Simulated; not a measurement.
# Trajectory cell Al48O72 of corundum Al2O3, uniform strain +0.6 %, part 2 of 3

PAW. Earlier steps stand in the parts before.

**3. Single point with PBE**

The input, in.yaml:

```yaml
crystal:
  lattice:
    - [9.605149, 0.000000, 0.000000]
    - [-4.802575, 8.318303, 0.000000]
    - [0.000000, 0.000000, 13.091658]
  atoms:
    - { symbol: Al, position: [0.329379, 0.176670, 0.200124] }
    - { symbol: Al, position: [0.319218, 0.677969, 0.174604] }
    - { symbol: Al, position: [0.813972, 0.165591, 0.186603] }
    - { symbol: Al, position: [0.829381, 0.653914, 0.184187] }
    - { symbol: Al, position: [0.170579, 0.348276, 0.022493] }
    - { symbol: Al, position: [0.154877, 0.837684, 0.013604] }
    - { symbol: Al, position: [0.670186, 0.333949, 0.027298] }
    - { symbol: Al, position: [0.676589, 0.866949, 0.017438] }
    - { symbol: Al, position: [0.135543, 0.330994, 0.315305] }
    - { symbol: Al, position: [0.168977, 0.851051, 0.327069] }
    - { symbol: Al, position: [0.643951, 0.339528, 0.316902] }
    - { symbol: Al, position: [0.651513, 0.838718, 0.299397] }
    - { symbol: Al, position: [0.142079, 0.336481, 0.528745] }
    - { symbol: Al, position: [0.163692, 0.823975, 0.514819] }
    - { symbol: Al, position: [0.640248, 0.312324, 0.523560] }
    - { symbol: Al, position: [0.636914, 0.822545, 0.510274] }
    - { symbol: Al, position: [0.997205, 0.011287, 0.343365] }
    - { symbol: Al, position: [0.985882, 0.499403, 0.352765] }
    - { symbol: Al, position: [0.489253, 0.010468, 0.369565] }
    - { symbol: Al, position: [0.486218, 0.509427, 0.361349] }
    - { symbol: Al, position: [0.005386, 0.003291, 0.146352] }
    - { symbol: Al, position: [0.992805, 0.501714, 0.140348] }
    - { symbol: Al, position: [0.491332, 0.006934, 0.150854] }
    - { symbol: Al, position: [0.501674, 0.519410, 0.145594] }
    - { symbol: Al, position: [0.984597, 0.001381, 0.641953] }
    - { symbol: Al, position: [0.981917, 0.495495, 0.638746] }
    - { symbol: Al, position: [0.490386, 0.990948, 0.661776] }
    - { symbol: Al, position: [0.496128, 0.507753, 0.638833] }
    - { symbol: Al, position: [0.008833, 0.017016, 0.834380] }
    - { symbol: Al, position: [0.999344, 0.514731, 0.842702] }
    - { symbol: Al, position: [0.488197, 0.018665, 0.849330] }
    - { symbol: Al, position: [0.500719, 0.510553, 0.843175] }
    - { symbol: Al, position: [0.313361, 0.165346, 0.677418] }
    - { symbol: Al, position: [0.311386, 0.651128, 0.691631] }
    - { symbol: Al, position: [0.817129, 0.152248, 0.687285] }
    - { symbol: Al, position: [0.824025, 0.655798, 0.672549] }
    - { symbol: Al, position: [0.317952, 0.177378, 0.477623] }
    - { symbol: Al, position: [0.322476, 0.677768, 0.488553] }
    - { symbol: Al, position: [0.826203, 0.157425, 0.481555] }
    - { symbol: Al, position: [0.845905, 0.675406, 0.475446] }
    - { symbol: Al, position: [0.328039, 0.186831, 0.999310] }
    - { symbol: Al, position: [0.334536, 0.692342, 0.967740] }
    - { symbol: Al, position: [0.840785, 0.176870, 0.961385] }
    - { symbol: Al, position: [0.814441, 0.664648, 0.985784] }
    - { symbol: Al, position: [0.174321, 0.349068, 0.821293] }
    - { symbol: Al, position: [0.152404, 0.843158, 0.809271] }
    - { symbol: Al, position: [0.654092, 0.345153, 0.810790] }
    - { symbol: Al, position: [0.661429, 0.832525, 0.813629] }
    - { symbol: O, position: [0.148300, 0.007827, 0.239729] }
    - { symbol: O, position: [0.142654, 0.504124, 0.264008] }
    - { symbol: O, position: [0.647704, 0.989464, 0.235761] }
    - { symbol: O, position: [0.631164, 0.511819, 0.256315] }
    - { symbol: O, position: [0.342955, 0.055035, 0.096264] }
    - { symbol: O, position: [0.333222, 0.535338, 0.079272] }
    - { symbol: O, position: [0.829974, 0.031111, 0.078702] }
    - { symbol: O, position: [0.819937, 0.518145, 0.091672] }
    - { symbol: O, position: [0.994104, 0.152766, 0.252232] }
    - { symbol: O, position: [0.013817, 0.668134, 0.249736] }
    - { symbol: O, position: [0.501939, 0.172754, 0.249947] }
    - { symbol: O, position: [0.483552, 0.673156, 0.250068] }
    - { symbol: O, position: [0.335944, 0.359590, 0.253917] }
    - { symbol: O, position: [0.319961, 0.859186, 0.253157] }
    - { symbol: O, position: [0.845464, 0.370963, 0.249550] }
    - { symbol: O, position: [0.856707, 0.867468, 0.250413] }
    - { symbol: O, position: [0.166347, 0.177356, 0.071879] }
    - { symbol: O, position: [0.173121, 0.661704, 0.064699] }
    - { symbol: O, position: [0.689412, 0.162916, 0.075018] }
    - { symbol: O, position: [0.676686, 0.683166, 0.083067] }
    - { symbol: O, position: [0.157347, 0.002750, 0.578463] }
    - { symbol: O, position: [0.154506, 0.494688, 0.599381] }
    - { symbol: O, position: [0.657827, 0.994922, 0.588427] }
    - { symbol: O, position: [0.676237, 0.517094, 0.575628] }
    - { symbol: O, position: [0.162766, 0.183811, 0.409409] }
    - { symbol: O, position: [0.154229, 0.677433, 0.412438] }
    - { symbol: O, position: [0.666518, 0.184189, 0.405984] }
    - { symbol: O, position: [0.649105, 0.696005, 0.406855] }
    - { symbol: O, position: [0.989772, 0.336386, 0.415371] }
    - { symbol: O, position: [0.028892, 0.859437, 0.413859] }
    - { symbol: O, position: [0.493521, 0.329171, 0.424194] }
    - { symbol: O, position: [0.492227, 0.851360, 0.426816] }
    - { symbol: O, position: [0.016904, 0.200990, 0.911629] }
    - { symbol: O, position: [0.037652, 0.700689, 0.912931] }
    - { symbol: O, position: [0.493169, 0.190524, 0.909142] }
    - { symbol: O, position: [0.495786, 0.679808, 0.915364] }
    - { symbol: O, position: [0.004555, 0.364734, 0.747384] }
    - { symbol: O, position: [0.993398, 0.843572, 0.737418] }
    - { symbol: O, position: [0.489886, 0.348007, 0.735150] }
    - { symbol: O, position: [0.488947, 0.833512, 0.747250] }
    - { symbol: O, position: [0.489973, 0.335763, 0.098973] }
    - { symbol: O, position: [0.480534, 0.825536, 0.068183] }
    - { symbol: O, position: [0.987434, 0.339549, 0.087554] }
    - { symbol: O, position: [0.968868, 0.814673, 0.083486] }
    - { symbol: O, position: [0.476156, 0.159521, 0.587146] }
    - { symbol: O, position: [0.460742, 0.669155, 0.596594] }
    - { symbol: O, position: [0.966767, 0.161041, 0.587766] }
    - { symbol: O, position: [0.987743, 0.657454, 0.576781] }
    - { symbol: O, position: [0.292405, 0.311626, 0.568854] }
    - { symbol: O, position: [0.308800, 0.809860, 0.589321] }
    - { symbol: O, position: [0.810833, 0.318076, 0.585179] }
    - { symbol: O, position: [0.836018, 0.818687, 0.569305] }
    - { symbol: O, position: [0.308768, 0.493833, 0.429523] }
    - { symbol: O, position: [0.324478, 0.996589, 0.435206] }
    - { symbol: O, position: [0.798905, 0.484211, 0.403990] }
    - { symbol: O, position: [0.797455, 0.993194, 0.409016] }
    - { symbol: O, position: [0.325684, 0.356843, 0.916708] }
    - { symbol: O, position: [0.323945, 0.852301, 0.914814] }
    - { symbol: O, position: [0.836979, 0.377323, 0.921705] }
    - { symbol: O, position: [0.816856, 0.841843, 0.915287] }
    - { symbol: O, position: [0.339917, 0.997614, 0.747900] }
    - { symbol: O, position: [0.340435, 0.483921, 0.744940] }
    - { symbol: O, position: [0.837362, 0.994155, 0.749384] }
    - { symbol: O, position: [0.820347, 0.489696, 0.750126] }
    - { symbol: O, position: [0.138404, 0.155973, 0.738748] }
    - { symbol: O, position: [0.149835, 0.667491, 0.752901] }
    - { symbol: O, position: [0.649309, 0.158538, 0.752957] }
    - { symbol: O, position: [0.657276, 0.675180, 0.737535] }
    - { symbol: O, position: [0.169601, 0.503635, 0.908502] }
    - { symbol: O, position: [0.151233, 0.001276, 0.909454] }
    - { symbol: O, position: [0.638187, 0.481321, 0.931319] }
    - { symbol: O, position: [0.691040, 0.005066, 0.905706] }
  symmetry: { detect: false }
kpoints:
  mp_grid: { grid: [1, 1, 1], shift: [0.25, 0.25, 0.25] }
hamiltonian:
  xc: pbe
scf:
  occupations: { method: fermi_dirac, width: 0.01 }
output:
  forces: true
  eigenvalues: true
  populations: true
  eigenstates: { kpoints: [[0.25, 0.25, 0.25]], e_range: [-6.0, 6.0], localisation: true }
```

Started as:

```sh
> dft run in.yaml --threads 4 --pin off --max-ram 42750MiB --runs-dir r --events-out ev --progress --plain --backend cuda --devices 0, --max-vram 37GiB
```

The log of the run:

```text
Pseudopotentials: kind: paw
Functional definition: PBE
  parameter kappa = 0.804
  parameter beta = 0.06672455060314922
  exchange = pbe_x(kappa = kappa, mu = beta*pi^2/3)
  correlation = pbe_c(beta = beta)
Crystal: 120 atoms, lattice volume = 1046.004 Å³
Basis set: ecut = 420 eV, 20389 PW (Γ), exchange–correlation on 144×144×180 points (8 copies of the dense FFT grid, shifted against one another)
Bands: 408, of which v1, the nominal top of the filled ones, is band 288 counted from 1 (287 counted from 0)
Symmetry: 1 space group operations
k-points: 1
Non-local potential: Al, projectors of the file, l = 0: 2, l = 1: 2, l = 2: 1
Non-local potential: O, projectors of the file, l = 0: 2, l = 1: 2, l = 2: 1
PAW form: soft (Blöchl's): semilocal exchange-correlation on the pseudo side does not see the compensation charge
PAW one-centre angular grid: Al, 110 points (default); XC on 64 Gauss nodes
PAW one-centre angular grid: O, 110 points (default); XC on 64 Gauss nodes
Initial density: superposition of atomic densities (neutral atoms: chi_scale 0, normalization atom), corrected by the library's trained network
Initial wavefunctions: pseudopotential atomic-orbital guess
Functional: x = pbe(κ = 0.804, μ = 0.2195149727645171), c = pbe(β = 0.06672455060314922)
SCF iter   1: F=—  HF=-66815.133978 eV  |F-HF|=—  |Δ(HF+E_count)|=         —  Δρ=2.07e-3  dr2=3.83e-2  ethr=1.77e-3  ⟨swp⟩=7.0  Hψ=1961  notcnv=0  defer=37
preconditioner: auto → Resta (q_TF=auto, 2.470 Å⁻¹)  ε∞=3.6  [insulator: Δε(μ)=5.828 eV  Ē_g=16.934 eV  σ=0.010 eV  W_gap=1.00  n_scr=286 (ndim 8)  ℏωp=27.6 eV  f_vac=0.000  D(μ)=0.00/eV (n_scr^D=0)  ε∞_Penn≈3.6]
SCF iter   2: F=—  HF=-66815.144509 eV  |F-HF|=—  |Δ(HF+E_count)|=   1.05e-2  Δρ=1.12e-3  dr2=1.35e-2  ethr=6.65e-6  ⟨swp⟩=3.0  Hψ=767  notcnv=0  defer=115
SCF iter   3: F=—  HF=-66815.150693 eV  |F-HF|=—  |Δ(HF+E_count)|=   6.18e-3  Δρ=2.13e-4  dr2=9.48e-4  ethr=2.34e-6  ⟨swp⟩=2.0  Hψ=514  notcnv=0  defer=115
SCF iter   4: F=—  HF=-66815.149650 eV  |F-HF|=—  |Δ(HF+E_count)|=   1.04e-3  Δρ=8.35e-5  dr2=1.40e-4  ethr=1.65e-7  ⟨swp⟩=2.0  Hψ=457  notcnv=0  defer=115
SCF iter   5: F=—  HF=-66815.149617 eV  |F-HF|=—  |Δ(HF+E_count)|=   3.35e-5  Δρ=2.76e-5  dr2=1.47e-5  ethr=2.43e-8  ⟨swp⟩=2.0  Hψ=510  notcnv=0  defer=115
SCF iter   6: F=—  HF=-66815.151848 eV  |F-HF|=—  |Δ(HF+E_count)|=   2.23e-3  Δρ=9.03e-6  dr2=1.50e-6  ethr=2.55e-9  ⟨swp⟩=2.0  Hψ=530  notcnv=0  defer=115
SCF iter   7: F=—  HF=-66815.151848 eV  |F-HF|=—  |Δ(HF+E_count)|=   2.54e-7  Δρ=4.02e-6  dr2=1.56e-7  ethr=2.60e-10  ⟨swp⟩=2.0  Hψ=516  notcnv=0  defer=115
SCF iter   8: F=-66815.151848 eV  HF=-66815.151848 eV  |F-HF|=7.52e-9  |Δ(HF+E_count)|=   3.91e-8  Δρ=1.10e-6  dr2=1.30e-8  ethr=1.74e-11  ⟨swp⟩=16.0  Hψ=2584  notcnv=0
SCF 1 converged in 8 iterations: F = -66815.151848 eV  dr2 = 1.30e-8
NSCF: frozen V_eff on 1 k-points
SCF converged after 8 iterations
Free energy (F): -66815.151848 eV
Harris-Foulkes:  -66815.151848 eV  (|F-HF|=7.52e-9)
Internal energy: -66815.151848 eV  (E = F + TS)
E sigma→0 (E₀):  -66815.151848 eV
Fermi energy:    10.865321 eV
--- Per-component energies (eV) ---
  E_band       = 673.426387
  E_kinetic    = 14183.763374
  E_local      = -24381.940153  (includes V_loc(G=0)·N_el)
  E_nonlocal   = 3899.194901
  E_hartree    = 9064.565513
  E_xc         = -7356.491573
  E_vxc        = -8355.647534  (∫ρ·V_xc dr)
  E_paw        = -33861.819700  (= ΣΔE_a)
  E_vpaw       = -2801.256097  (= ΣTr[D̂ρ^β])
  E_aug_tail   = 0.181779  (compensation charges beyond the density's cutoff)
  E_ewald      = -28362.605988
  E_smearing   = -0.000000  (= −TS)
  E_closure    = -0.000000  (closes the sum)
  Σ components = -66815.151848   (vs F -66815.151848, Δ=0.00e0)
--- Forces (eV/Å), atoms counted from 1 ---
  atom   1  Al    -0.05663727     2.24899649    -0.56865621
  atom   2  Al     0.44641589    -1.06120434     1.18731156
  atom   3  Al     2.41585499     1.82299194    -1.20772736
  atom   4  Al    -1.16349345     3.00813463     2.64491859
  atom   5  Al    -1.81187881     2.03343716    -0.84205203
  atom   6  Al     0.05552147     0.43068864     0.02871321
  atom   7  Al    -1.28193573     0.14186974    -1.09899569
  atom   8  Al     0.23240109    -2.64036296    -0.71069204
  atom   9  Al     2.63278859     1.14898767     0.31757045
  atom  10  Al    -1.33247068    -1.51311800    -2.68595582
  atom  11  Al     1.83444806     1.53435946    -0.13212631
  atom  12  Al     3.03004194    -0.41360080     1.84781568
  atom  13  Al    -0.76672532     0.29707552    -2.65461889
  atom  14  Al    -1.47665163     2.25186405     1.83903683
  atom  15  Al     0.69426789     1.79850814    -1.08872641
  atom  16  Al     1.35714753     1.25522421     0.67098444
  atom  17  Al    -0.66028064    -0.68384392     1.08695459
  atom  18  Al    -0.49423044     1.07064424    -1.92088713
  atom  19  Al     0.16070506     0.12571174    -2.14537379
  atom  20  Al    -1.36575415    -0.83286464    -1.57947344
  atom  21  Al    -2.44059624    -0.00430931    -0.96228810
  atom  22  Al     0.06639129     1.81637297     2.24178069
  atom  23  Al     0.34837983    -0.12618610    -0.43823998
  atom  24  Al    -1.56376092     0.06563517     0.69004155
  atom  25  Al     1.42669020    -2.12386887    -0.53938032
  atom  26  Al     0.56368105    -1.75489319     2.36672123
  atom  27  Al    -0.71716335    -0.58028955    -2.34541002
  atom  28  Al    -0.73432721    -0.76518289     0.68710296
  atom  29  Al    -2.15882723    -1.33036680     2.61672567
  atom  30  Al     1.22075948     0.07661905     0.84214051
  atom  31  Al     1.00590496    -0.73672213     1.22319749
  atom  32  Al    -1.12554257     0.05561629     1.62666729
  atom  33  Al     0.91678765    -0.62663940    -0.18861966
  atom  34  Al    -0.22094661     0.67689992     0.59920359
  atom  35  Al    -0.31999171     1.84038365     0.30939168
  atom  36  Al    -0.65040545     1.91355653     1.43675658
  atom  37  Al    -1.07719930    -1.99774764     1.29351517
  atom  38  Al     0.19666971    -1.55146970    -0.77399385
  atom  39  Al    -1.99368355     0.85839572    -0.24886752
  atom  40  Al    -1.66323397    -0.30690768    -0.98181076
  atom  41  Al     1.06048362     0.57668529    -3.04368768
  atom  42  Al     0.50872649    -2.63666321     0.82093343
  atom  43  Al    -0.80622094     2.00965797     2.79946840
  atom  44  Al    -0.46483980     1.48839799    -1.01006855
  atom  45  Al    -1.48548741    -0.36732019    -0.27318029
  atom  46  Al     1.20395940    -0.08791355     0.42773080
  atom  47  Al    -0.53135472    -2.01899680     1.80939958
  atom  48  Al    -0.58580221     0.35623356     0.93481332
  atom  49  O      0.64738049    -0.15905638     2.00182545
  atom  50  O      0.53737350     0.94864207    -2.53810747
  atom  51  O     -3.04586476     1.98347560    -0.07599977
  atom  52  O      1.47857365     0.33364329    -0.33852776
  atom  53  O      0.23368523    -3.44660565    -2.43463027
  atom  54  O      0.70889219    -1.56744980     1.05968969
  atom  55  O      2.67512320     0.40369267     1.06676575
  atom  56  O      0.73477122    -0.83470482    -1.59576482
  atom  57  O     -1.76407097     1.04541132    -1.42807079
  atom  58  O     -2.05180465    -0.29858246    -0.63350311
  atom  59  O      0.51092574    -2.05878003     0.76010708
  atom  60  O     -0.45918929    -1.31614069    -0.92489875
  atom  61  O     -0.32630501    -0.44674221     0.21415540
  atom  62  O      4.10666260     0.74584924    -1.89794610
  atom  63  O     -0.68733271    -2.78214691    -1.12325772
  atom  64  O     -0.98876226    -2.46001041    -0.56123046
  atom  65  O      0.42871046    -0.98840046     2.09617423
  atom  66  O     -1.35668164     1.55209295     2.64932340
  atom  67  O     -3.47637894     1.16912406     0.38282830
  atom  68  O      0.09123506    -0.16606381     0.47532467
  atom  69  O      0.81195843     1.32125729     0.53276228
  atom  70  O      0.56840308     2.01063879    -1.79041295
  atom  71  O      0.61551100     1.62269336    -0.17767053
  atom  72  O     -0.60920905    -0.44691702    -0.16726795
  atom  73  O     -2.05240671    -0.34804603    -0.57104752
  atom  74  O      0.25178778     1.31921192     2.20932332
  atom  75  O     -0.44435505     0.44071251     1.86059228
  atom  76  O      0.91878893    -0.43462970     1.57868986
  atom  77  O      1.65882885    -1.33501982     1.90895176
  atom  78  O     -1.06484139    -2.12356122     0.53486415
  atom  79  O      1.29779769     1.49775425    -1.09175168
  atom  80  O      1.31795642    -2.02955661     0.04008436
  atom  81  O      1.50488017    -0.49481597    -1.11220581
  atom  82  O     -3.44780475    -1.44435639     0.14421371
  atom  83  O      1.33055715     0.25986767     1.07513800
  atom  84  O      2.67327485     1.09571524    -2.19739096
  atom  85  O     -1.20675184    -1.88765341     0.32555637
  atom  86  O     -0.72069555     0.19306845     0.38900215
  atom  87  O      0.44086321     0.61670753     0.70487664
  atom  88  O     -0.59105143     1.43867672     1.13901382
  atom  89  O     -0.00047487    -0.34812541    -1.69012686
  atom  90  O     -1.28023572     2.11305308     2.28226820
  atom  91  O      1.65948509    -2.26537314    -1.44897515
  atom  92  O      1.81382967     0.80972899    -0.77966945
  atom  93  O     -1.02585540    -0.23757861     0.45057131
  atom  94  O      2.02031387    -0.19165486    -3.20878120
  atom  95  O     -0.92680981     0.77416554    -1.61349831
  atom  96  O     -2.26503990     0.58322427    -0.73251057
  atom  97  O      5.41006538     0.20988887     3.53316951
  atom  98  O      1.00099707     0.09841309     0.03149115
  atom  99  O      0.97860684    -0.96383546    -0.46617068
  atom 100  O     -1.27588366    -0.31277676     0.21863073
  atom 101  O     -0.33401042     0.57090684    -0.34074715
  atom 102  O     -1.10675686    -0.40539015    -2.09064124
  atom 103  O      0.20000157     2.02413000     2.24913486
  atom 104  O      1.36106603    -0.81358019     0.15510365
  atom 105  O      0.08057803    -1.71513562     0.60151962
  atom 106  O     -0.92020481     1.76494415    -0.07268695
  atom 107  O     -1.00772793    -3.31289358     0.48686280
  atom 108  O      0.40176865    -0.89037024    -0.27668610
  atom 109  O     -0.91466343     1.02191701    -0.19532713
  atom 110  O     -0.24762129     1.89296549    -0.45229991
  atom 111  O      0.45566398     0.94162142    -1.11173831
  atom 112  O      1.43220708     3.11855090    -1.83513145
  atom 113  O      0.55563447     0.65087656     0.57941706
  atom 114  O     -0.42802857    -0.85577838    -0.92955182
  atom 115  O     -0.30081321    -0.48710133     0.17857058
  atom 116  O      0.47200854    -2.83371146     0.36659658
  atom 117  O      0.06994573    -0.21834629     0.09227540
  atom 118  O      2.28925663    -0.27460497     1.23643017
  atom 119  O      1.31532848     1.20263449    -2.07303800
  atom 120  O     -3.16164802    -1.32225150    -0.54211408
  max |Σ_I F_I| component: 1.60e-5 eV/Å
--- Band table (eV) ---
  k-point 0: bands = [... 276 lower levels ..., "7.4401", "7.4566", "7.5105", "7.5403", "7.5736", "7.6398", "7.6554", "7.6956", "7.7612", "7.8005", "7.8423", "7.9549", "13.7758", "14.2054", "14.4945", "14.6518", "14.8692", "15.1566", "15.2213", "15.4317", "15.4894", "15.6837", "15.7457", "15.7831", ... 108 higher levels ...]
--- Löwdin populations: 120 sites ---
  site symbol       q [e]
     0     Al      1.6920
     1     Al      1.7340
[... 118 atoms left out ...]
  spilling = 0.008038 (of n_electrons = 576.000000)
```

Wall time 23 s (1 × NVIDIA H100 80GB HBM3 with 4 threads of AMD EPYC 7R13, shared host); peak host memory 1.8 GiB.

Spacing of the frontier levels at the single k point (¼, ¼, ¼): 5.82 eV (7.955 to 13.776 eV).

The states next to the gap (eigenstates.tsv), from the top filled level:

| level (eV) | spin | filling | atoms sharing it | main element | its share | largest atom |
| --- | --- | --- | --- | --- | --- | --- |
| -0.32 | both | 2.00 | 29.8 | O | 0.93 | – |
| -0.30 | both | 2.00 | 36.1 | O | 0.93 | – |
| -0.26 | both | 2.00 | 29.4 | O | 0.93 | – |
| -0.19 | both | 2.00 | 25.3 | O | 0.94 | O85 (0.12) |
| -0.15 | both | 2.00 | 17.9 | O | 0.94 | O117 (0.17) |
| -0.11 | both | 2.00 | 11.7 | O | 0.94 | O84 (0.24) |
| 0.00 | both | 2.00 | 9.9 | O | 0.94 | O50 (0.23) |
| 5.82 | both | 0.00 | 91.2 | O | 0.62 | – |

(Continued in part 3 of 3.)
